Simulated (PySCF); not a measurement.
# Ways to converge the SCF of ZnP (quartet), part 2 of 2

PySCF 2.14.0; each run moves one setting of the base script, with the edits that it forces. The steps go on from the part before.

## (5) Level shift 1 hartree

Edit 3 changes level shift: none → 1 hartree.

The input, input.py:

```python
from pyscf import gto, scf

mol = gto.M(
    atom='Zn 0 0 0; P 0 0 2.142',
    basis='x2c-svpall',
    charge=0,
    spin=3,
    verbose=4,
)
mf = scf.UHF(mol)
mf = mf.sfx2c1e()
mf.level_shift = 1.0
mf.kernel()
mf.stability(internal=True, external=True)
mf.dip_moment()
print('orbital energies (hartree):', [e[max(0, n-3):n+3].round(4) for e, n in zip(mf.mo_energy, mol.nelec)])
```

Launch:

```bash
OMP_NUM_THREADS=1 python input.py
```

The log of the run:

```text
PySCF version 2.14.0

[INPUT] verbose = 4
[INPUT] num. atoms = 2
[INPUT] num. electrons = 45
[INPUT] charge = 0
[INPUT] spin (= nelec alpha-beta = 2S) = 3
[INPUT] symmetry False subgroup None
[INPUT] Mole.unit = angstrom
[INPUT] Symbol           X                Y                Z      unit          X                Y                Z       unit  Magmom
[INPUT]  1 Zn     0.000000000000   0.000000000000   0.000000000000 AA    0.000000000000   0.000000000000   0.000000000000 Bohr   0.0
[INPUT]  2 P      0.000000000000   0.000000000000   2.142000000000 AA    0.000000000000   0.000000000000   4.047793358818 Bohr   0.0

nuclear repulsion = 111.171682966387
number of shells = 7
number of NR pGTOs = 114
number of NR cGTOs = 54
basis = x2c-svpall
ecp = {}

******** <class 'pyscf.x2c.sfx2c1e.sfX2C1eUHF'> ********
method = sfX2C1eUHF
initial guess = minao
damping factor = 0
level_shift factor = 1.0
DIIS = <class 'pyscf.scf.diis.CDIIS'>
diis_start_cycle = 1
diis_space = 8
diis_damp = 0
SCF conv_tol = 1e-09
SCF conv_tol_grad = None
SCF max_cycles = 50
direct_scf = True
direct_scf_tol = 1e-13
number electrons alpha = 24  beta = 21

******** <class 'pyscf.x2c.sfx2c1e.SpinFreeX2CHelper'> ********
approx = 1e
xuncontract = 1
Set gradient conv threshold to 3.16228e-05
init E= -2135.34698789959
[... the frontier-level lines of each cycle are left out ...]

cycle= 1 E= -2135.27989359814  delta_E= 0.0671  |g|= 0.167  |ddm|= 1.27
cycle= 2 E= -2135.29874152404  delta_E= -0.0188  |g|= 0.0904  |ddm|= 0.191
cycle= 3 E= -2135.30653276333  delta_E= -0.00779  |g|= 0.064  |ddm|= 0.131
cycle= 4 E= -2135.31149119429  delta_E= -0.00496  |g|= 0.0485  |ddm|= 0.108
cycle= 5 E= -2135.31527880675  delta_E= -0.00379  |g|= 0.0391  |ddm|= 0.093
cycle= 6 E= -2135.31856185853  delta_E= -0.00328  |g|= 0.0318  |ddm|= 0.0882
cycle= 7 E= -2135.32108340868  delta_E= -0.00252  |g|= 0.0262  |ddm|= 0.0763
cycle= 8 E= -2135.32300869698  delta_E= -0.00193  |g|= 0.022  |ddm|= 0.0709
cycle= 9 E= -2135.32418211316  delta_E= -0.00117  |g|= 0.0184  |ddm|= 0.0533
cycle= 10 E= -2135.32511006361  delta_E= -0.000928  |g|= 0.0153  |ddm|= 0.0545
[... 13 lines of further cycles left out ...]
cycle= 24 E= -2135.32638551951  delta_E= -2.39e-07  |g|= 0.000301  |ddm|= 0.00087
cycle= 25 E= -2135.32638563796  delta_E= -1.18e-07  |g|= 0.000212  |ddm|= 0.000619
cycle= 26 E= -2135.326385698  delta_E= -6e-08  |g|= 0.000149  |ddm|= 0.000449
cycle= 27 E= -2135.3263857283  delta_E= -3.03e-08  |g|= 0.000106  |ddm|= 0.000317
cycle= 28 E= -2135.32638574387  delta_E= -1.56e-08  |g|= 7.55e-05  |ddm|= 0.000226
cycle= 29 E= -2135.3263857518  delta_E= -7.93e-09  |g|= 5.41e-05  |ddm|= 0.00016
cycle= 30 E= -2135.32638575581  delta_E= -4.01e-09  |g|= 3.82e-05  |ddm|= 0.000113
cycle= 31 E= -2135.32638575781  delta_E= -2.01e-09  |g|= 2.69e-05  |ddm|= 7.83e-05
cycle= 32 E= -2135.32638575887  delta_E= -1.06e-09  |g|= 1.95e-05  |ddm|= 5.58e-05
cycle= 33 E= -2135.32638575944  delta_E= -5.68e-10  |g|= 1.41e-05  |ddm|= 4.04e-05
Extra cycle  E= -2135.32638575997  delta_E= -5.28e-10  |g|= 6.92e-06  |ddm|= 7.04e-05
converged SCF energy = -2135.32638575997  <S^2> = 3.7698807  2S+1 = 4.009928
uhf_internal: lowest eigs of H = [0.13392569 0.1339418  0.26093632]
<class 'pyscf.x2c.sfx2c1e.sfX2C1eUHF'> wavefunction is stable in the internal stability analysis
uhf_real2complex: lowest eigs of H = [0.09133178 0.0913389  0.17739561]
<class 'pyscf.x2c.sfx2c1e.sfX2C1eUHF'> wavefunction is stable in the real -> complex stability analysis
uhf_external: lowest eigs of H = [5.46031072e-06 1.13009553e-02 3.78858625e-02]
<class 'pyscf.x2c.sfx2c1e.sfX2C1eUHF'> wavefunction is stable in the UHF/UKS -> GHF/GKS stability analysis
Dipole moment(X, Y, Z, Debye):  0.00000, -0.00000, -1.39869
orbital energies (hartree): [array([-0.3739, -0.3739, -0.2676,  0.1609,  0.1609,  0.171 ]), array([-0.7984, -0.6154, -0.3378,  0.038 ,  0.0508,  0.0508])]
```

Wall time 3.1 s (1 thread of Arm Neoverse V1, shared host).

Result: E(SCF) = -2135.326386 Eh (no change), 33 cycles, ⟨S²⟩ = 3.770, μ = 1.40 D, internal stable; real -> complex stable; UHF/UKS -> GHF/GKS stable.

## (6) Smearing width 0.001 hartree

Edit 4 changes smearing width: none → 0.001 hartree; step after the SCF: stability → none.

The input, input.py:

```python
from pyscf import gto, scf

mol = gto.M(
    atom='Zn 0 0 0; P 0 0 2.142',
    basis='x2c-svpall',
    charge=0,
    spin=3,
    verbose=4,
)
mf = scf.UHF(mol)
mf = mf.sfx2c1e()
mf = scf.addons.smearing_(mf, sigma=0.001, method='fermi')
mf.kernel()
mf.dip_moment()
print('orbital energies (hartree):', [e[max(0, n-3):n+3].round(4) for e, n in zip(mf.mo_energy, mol.nelec)])
```

Launch:

```bash
OMP_NUM_THREADS=1 python input.py
```

The log of the run:

```text
PySCF version 2.14.0

[INPUT] verbose = 4
[INPUT] num. atoms = 2
[INPUT] num. electrons = 45
[INPUT] charge = 0
[INPUT] spin (= nelec alpha-beta = 2S) = 3
[INPUT] symmetry False subgroup None
[INPUT] Mole.unit = angstrom
[INPUT] Symbol           X                Y                Z      unit          X                Y                Z       unit  Magmom
[INPUT]  1 Zn     0.000000000000   0.000000000000   0.000000000000 AA    0.000000000000   0.000000000000   0.000000000000 Bohr   0.0
[INPUT]  2 P      0.000000000000   0.000000000000   2.142000000000 AA    0.000000000000   0.000000000000   4.047793358818 Bohr   0.0

nuclear repulsion = 111.171682966387
number of shells = 7
number of NR pGTOs = 114
number of NR cGTOs = 54
basis = x2c-svpall
ecp = {}

******** <class 'pyscf.scf.smearing.SmearingsfX2C1eUHF'> ********
method = SmearingsfX2C1eUHF
initial guess = minao
damping factor = 0
level_shift factor = 0
DIIS = <class 'pyscf.scf.diis.CDIIS'>
diis_start_cycle = 1
diis_space = 8
diis_damp = 0
SCF conv_tol = 1e-09
SCF conv_tol_grad = None
SCF max_cycles = 50
direct_scf = True
direct_scf_tol = 1e-13
number electrons alpha = 24  beta = 21

******** <class 'pyscf.x2c.sfx2c1e.SpinFreeX2CHelper'> ********
approx = 1e
xuncontract = 1
Set gradient conv threshold to 3.16228e-05
init E= -2135.34698789959
    sigma = 0.001  Optimized mu = -0.177945447981  entropy = 2.24934057848
    Total E(T) = -2135.1161742204  Free energy = -2135.11842356098  E0 = -2135.11729889069
cycle= 1 E= -2135.1161742204  delta_E= 0.231  |g|= 0.431  |ddm|= 1.06
    sigma = 0.001  Optimized mu = -0.168695649234  entropy = 2.24934057848
    Total E(T) = -2135.13004197366  Free energy = -2135.13229131423  E0 = -2135.13116664394
cycle= 2 E= -2135.13004197366  delta_E= -0.0139  |g|= 0.321  |ddm|= 0.565
    sigma = 0.001  Optimized mu = -0.196135589415  entropy = 2.24934057846
    Total E(T) = -2135.14505711468  Free energy = -2135.14730645526  E0 = -2135.14618178497
cycle= 3 E= -2135.14505711468  delta_E= -0.015  |g|= 0.0235  |ddm|= 0.205
    sigma = 0.001  Optimized mu = -0.19866197458  entropy = 2.24934053419
    Total E(T) = -2135.14526070985  Free energy = -2135.14751005038  E0 = -2135.14638538012
cycle= 4 E= -2135.14526070985  delta_E= -0.000204  |g|= 0.013  |ddm|= 0.0299
    sigma = 0.001  Optimized mu = -0.195931772974  entropy = 2.24922202815
    Total E(T) = -2135.14534562674  Free energy = -2135.14759484877  E0 = -2135.14647023775
cycle= 5 E= -2135.14534562674  delta_E= -8.49e-05  |g|= 0.00319  |ddm|= 0.0152
    sigma = 0.001  Optimized mu = -0.195075174137  entropy = 1.826610818
    Total E(T) = -2135.16548604887  Free energy = -2135.16731265969  E0 = -2135.16639935428
cycle= 6 E= -2135.16548604887  delta_E= -0.0201  |g|= 0.0263  |ddm|= 0.251
    sigma = 0.001  Optimized mu = -0.195434964243  entropy = 2.18283696273
    Total E(T) = -2135.14879942237  Free energy = -2135.15098225933  E0 = -2135.14989084085
cycle= 7 E= -2135.14879942237  delta_E= 0.0167  |g|= 0.0111  |ddm|= 0.15
    sigma = 0.001  Optimized mu = -0.195099602386  entropy = 2.11834525541
    Total E(T) = -2135.15204154512  Free energy = -2135.15415989038  E0 = -2135.15310071775
cycle= 8 E= -2135.15204154512  delta_E= -0.00324  |g|= 0.0152  |ddm|= 0.0417
    sigma = 0.001  Optimized mu = -0.195113727688  entropy = 2.18103465317
    Total E(T) = -2135.14889106879  Free energy = -2135.15107210345  E0 = -2135.14998158612
cycle= 9 E= -2135.14889106879  delta_E= 0.00315  |g|= 0.0112  |ddm|= 0.0402
    sigma = 0.001  Optimized mu = -0.19476560044  entropy = 2.22239666964
    Total E(T) = -2135.14677292226  Free energy = -2135.14899531893  E0 = -2135.1478841206
cycle= 10 E= -2135.14677292226  delta_E= 0.00212  |g|= 0.00691  |ddm|= 0.174
    sigma = 0.001  Optimized mu = -0.194643799015  entropy = 2.23822552233
    Total E(T) = -2135.14594925676  Free energy = -2135.14818748228  E0 = -2135.14706836952
cycle= 11 E= -2135.14594925676  delta_E= 0.000824  |g|= 0.00446  |ddm|= 0.0241
    sigma = 0.001  Optimized mu = -0.194707042093  entropy = 2.2451266046
    Total E(T) = -2135.14558910533  Free energy = -2135.14783423193  E0 = -2135.14671166863
cycle= 12 E= -2135.14558910533  delta_E= 0.00036  |g|= 0.00274  |ddm|= 0.0166
    sigma = 0.001  Optimized mu = -0.194706623377  entropy = 2.24749371927
    Total E(T) = -2135.14546522588  Free energy = -2135.1477127196  E0 = -2135.14658897274
cycle= 13 E= -2135.14546522588  delta_E= 0.000124  |g|= 0.00183  |ddm|= 0.0216
    sigma = 0.001  Optimized mu = -0.194702865444  entropy = 2.24925000946
    Total E(T) = -2135.14537337841  Free energy = -2135.14762262842  E0 = -2135.14649800341
cycle= 14 E= -2135.14537337841  delta_E= 9.18e-05  |g|= 0.000403  |ddm|= 0.0153
    sigma = 0.001  Optimized mu = -0.194704024722  entropy = 2.24932801109
    Total E(T) = -2135.14536929367  Free energy = -2135.14761862168  E0 = -2135.14649395767
cycle= 15 E= -2135.14536929367  delta_E= 4.08e-06  |g|= 0.00015  |ddm|= 0.00247
    sigma = 0.001  Optimized mu = -0.194706367172  entropy = 2.24933946613
    Total E(T) = -2135.14536869399  Free energy = -2135.14761803345  E0 = -2135.14649336372
cycle= 16 E= -2135.14536869399  delta_E= 6e-07  |g|= 4.46e-05  |ddm|= 0.00103
    sigma = 0.001  Optimized mu = -0.194706837378  entropy = 2.24934054812
    Total E(T) = -2135.14536863734  Free energy = -2135.14761797789  E0 = -2135.14649330762
cycle= 17 E= -2135.14536863734  delta_E= 5.66e-08  |g|= 7.38e-06  |ddm|= 0.000506
    sigma = 0.001  Optimized mu = -0.194706881357  entropy = 2.24934057843
    Total E(T) = -2135.14536863576  Free energy = -2135.14761797633  E0 = -2135.14649330604
cycle= 18 E= -2135.14536863576  delta_E= 1.59e-09  |g|= 2.93e-07  |ddm|= 7.44e-05
    sigma = 0.001  Optimized mu = -0.194706888661  entropy = 2.24934057846
    Total E(T) = -2135.14536863575  Free energy = -2135.14761797633  E0 = -2135.14649330604
cycle= 19 E= -2135.14536863575  delta_E= 1.36e-12  |g|= 1.47e-07  |ddm|= 1.43e-06
    sigma = 0.001  Optimized mu = -0.19470687994  entropy = 2.24934054824
    Total E(T) = -2135.14536863733  Free energy = -2135.14761797788  E0 = -2135.14649330761
Extra cycle  E= -2135.14536863733  delta_E= -1.58e-09  |g|= 7.39e-06  |ddm|= 7.01e-05
converged SCF energy = -2135.14536863733  <S^2> = -3.5527137e-15  2S+1 = 1
Dipole moment(X, Y, Z, Debye): -0.00000, -0.00000, -5.03408
orbital energies (hartree): [array([-0.1958, -0.1958, -0.0162,  0.1764,  0.1764,  0.1823]), array([-0.8195, -0.682 , -0.3399, -0.1958, -0.1958, -0.0162])]
```

Run time: 1.5 s. Hardware: 1 thread of Arm Neoverse V1, shared host.

This run: E(SCF) = -2135.145369 Eh, ⟨S²⟩ = 0.000, μ = 5.03 D.

Smearing with one chemical potential does not keep the typed spin. The energy is that at the smeared occupations, without the entropy term. Smearing with one chemical potential need not keep the typed spin, and ⟨S²⟩ has no meaning at fractional occupations. Both spins end with the same levels: the smearing has lost the typed open shell.

## (7) Side by side

The summary covers parts 1 to 2.

| run | E(SCF) (hartree) | from base (eV) | cycles | gap, α spin (eV) | SCF dipole (D) | after the SCF |
| --- | --- | --- | --- | --- | --- | --- |
| base | -2135.326386 | 0 | 11 | 11.66 | 1.40 | stable |
| convergence threshold 1e-13 hartree | -2135.326386 | 0.0000 | 19 | 11.66 | 1.40 | stable |
| initial guess mod_huckel | -2135.326386 | 0.0000 | 11 | 11.66 | 1.40 | stable |
| level shift 1 hartree | -2135.326386 | 0.0000 | 33 | 11.66 | 1.40 | stable |
| smearing width 0.001 hartree | -2135.145369 | not comparable | 19 | n/a | 5.03 | n/a |

Wall time on 1 thread of Arm Neoverse V1, shared host, start-up included: base 3 s; convergence threshold 1e-13 hartree 2.9 s; initial guess mod_huckel 2.8 s; level shift 1 hartree 3.1 s; smearing width 0.001 hartree 1.5 s.

Distance from each run's final energy (log10 hartree) by cycle:

| run | cycle 1 | cycle 2 | cycle 3 | cycle 5 | cycle 8 | cycle 12 |
| --- | --- | --- | --- | --- | --- | --- |
| base | -1.6 | -2.0 | -2.4 | -3.4 | -6.8 | done |
| convergence threshold 1e-13 hartree | -1.6 | -2.0 | -2.4 | -3.4 | -6.8 | < -11 |
| initial guess mod_huckel | -1.7 | -2.1 | -2.3 | -3.5 | -7.3 | done |
| level shift 1 hartree | -1.3 | -1.6 | -1.7 | -2.0 | -2.5 | -3.4 |
| smearing width 0.001 hartree | -1.5 | -1.8 | -3.5 | -4.6 | -2.2 | -3.7 |

**Reading.** The SCF energy stays the same, to the digits that matter, with convergence threshold 1e-13 hartree or initial guess mod_huckel or level shift 1 hartree. The base needs 11 cycles and the run with level shift 1 hartree needs 33.
